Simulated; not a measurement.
# LiRh: what a guessed cell relaxes into, part 2 of 4

The task: take a trial cell of LiRh to zero force and stress.

DFT PBE, scalar-relativistic, plane waves, PAW. Earlier steps stand in the parts before.

## 4. Coarse relaxation, continued

The end of the coarse run is the new start.

input.yaml

```yaml
crystal:
  lattice:
    - [2.7874418309, 0.0, 0.0]
    - [0.0, 2.7874418309, 0.0]
    - [0.0, 0.0, 30.84862432]
  atoms:
    - { symbol: Li, position: [0.0, 0.0, 0.2917472075] }
    - { symbol: Li, position: [0.5, 0.5, 0.2917472075] }
    - { symbol: Rh, position: [0.5, 0.0, 0.3593226536] }
    - { symbol: Rh, position: [0.0, 0.5, 0.2241717614] }
  periodic: [true, true, false]
basis:
  ecutwfc: 420
kpoints:
  mp_grid: { grid: [6, 6, 1] }
hamiltonian:
  xc: pbe
scf:
  occupations: { method: gaussian, width: 0.1 }
  lower_state_search: "off"
output:
  forces: true
  stress: true
  eigenvalues: true
relax:
  adjacent_minimum: "off"
  f_tol: 0.04
  max_steps: 70
  cell: { stress_2d_tol: 0.16 }
```

Launch:

```bash
$ dft run input.yaml --threads 1 --pin off --max-ram 2048MiB --backend cpu --events-out ev --progress --plain --runs-dir out
```

The program printed, shortened:

```text
[...]
relax step   3: F+E_penalty+E_count = -13211.50780615 eV  Δ(F+E_penalty+E_count) = -3.154e-8 eV  max|allowed force component| = 1.139e-2 eV/Å  Δτ_max = 0.0000 Å  P = -0.061 N/m  Ω = 249.699 Å³  fix = [c, alpha, beta]  reactions: c +0.000 N/m  stress off target by 6.10e-2 N/m on what of [...]
SCF converged after 6 iterations
Free energy (F): -13211.507806 eV
[...]
E sigma→0 (E₀):  -13211.492076 eV
[...]
    - [2.787379227298675, 6.660255109606491e-37, 0.0]
    - [6.660255109606491e-37, 2.787379227298675, 0.0]
    - [0.0, 0.0, 32.13843819998124]
  atoms:
    - { symbol: Li, position: [1.6531063730702396e-36, -5.735267008611035e-37, 0.2800384992131273] }
    - { symbol: Li, position: [0.49999999999999994, 0.49999999999999994, 0.2800384992131273] }
    - { symbol: Rh, position: [0.49999999999999994, 3.711055123218905e-37, 0.34455031800914987] }
    - { symbol: Rh, position: [-1.5856326435571686e-36, 0.49999999999999994, 0.21552668041710468] }
```

Wall time 12 s (1 thread of Intel Xeon Platinum 8488C (Sapphire Rapids), shared host); peak memory 0.51 GiB.

## 5. Spin check on a coarse mesh

input.yaml

```yaml
crystal:
  lattice:
    - [2.7873792273, 0.0, 0.0]
    - [0.0, 2.7873792273, 0.0]
    - [0.0, 0.0, 32.1384382]
  atoms:
    - { symbol: Li, position: [0.0, 0.0, 0.2800384992] }
    - { symbol: Li, position: [0.5, 0.5, 0.2800384992] }
    - { symbol: Rh, position: [0.5, 0.0, 0.344550318], spin: 1.0 }
    - { symbol: Rh, position: [0.0, 0.5, 0.2155266804], spin: 1.0 }
  periodic: [true, true, false]
basis:
  ecutwfc: 420
kpoints:
  mp_grid: { grid: [6, 6, 1] }
hamiltonian:
  xc: pbe
scf:
  occupations: { method: gaussian, width: 0.1 }
  lower_state_search: "off"
output:
  forces: true
  stress: true
  eigenvalues: true
  populations: true
magnetization:
  spin_polarized: true
```

Launch:

```bash
$ dft run input.yaml --threads 1 --pin off --max-ram 2048MiB --backend cpu --events-out ev --progress --plain --runs-dir out
```

The program printed, shortened:

```text
[...]
SCF converged after 15 iterations
Magnetization: 1.4927 μB (20.7463 up, 19.2537 down)
Absolute magnetization: 1.6406 μB (∫|ρ↑−ρ↓|, with the PAW one-centre terms)
Spin contamination: 0.0141 ħ² per cell (⟨S²⟩ above its minimum at these occupations)
[...]
        0.613187       0.000000       0.000000
        0.000000       0.613187       0.000000
        0.000000       0.000000       0.000000
  P = ½ c Tr σ = 0.6132 N/m
--- Band table (eV; the first three rows and the last of 20) ---
[... band rows left out ...]
[...]
--- Löwdin populations: 4 sites ---
  site symbol       q [e]    m [muB]
     0     Li      2.5389    -0.0079
     1     Li      2.5389    -0.0079
     2     Rh     17.2613     0.7706
     3     Rh     17.2613     0.7706
  spilling = 0.009994 (of n_electrons = 40.000000)
```

It took 12 s on 1 thread of Intel Xeon Platinum 8488C (Sapphire Rapids), shared host; peak memory 0.57 GiB.

Per atom:

```
atom  moment in the atom's sphere (μB)  Löwdin electrons
 Li1                             -0.01              2.54
 Li2                             -0.01              2.54
 Rh3                              0.71             17.26
 Rh4                              0.71             17.26
```

The Löwdin counts miss 0.40 of the 40 electrons, which the atomic orbitals do not span, so they are no charges.

The same cell is solved with trial moments on Rh. The largest site moment that stays is 0.71 μB and the cell's total 1.49 μB. The workflow keeps spin only above 0.25 μB on a site, so spin is kept from here on.

[end of part 2 of 4]
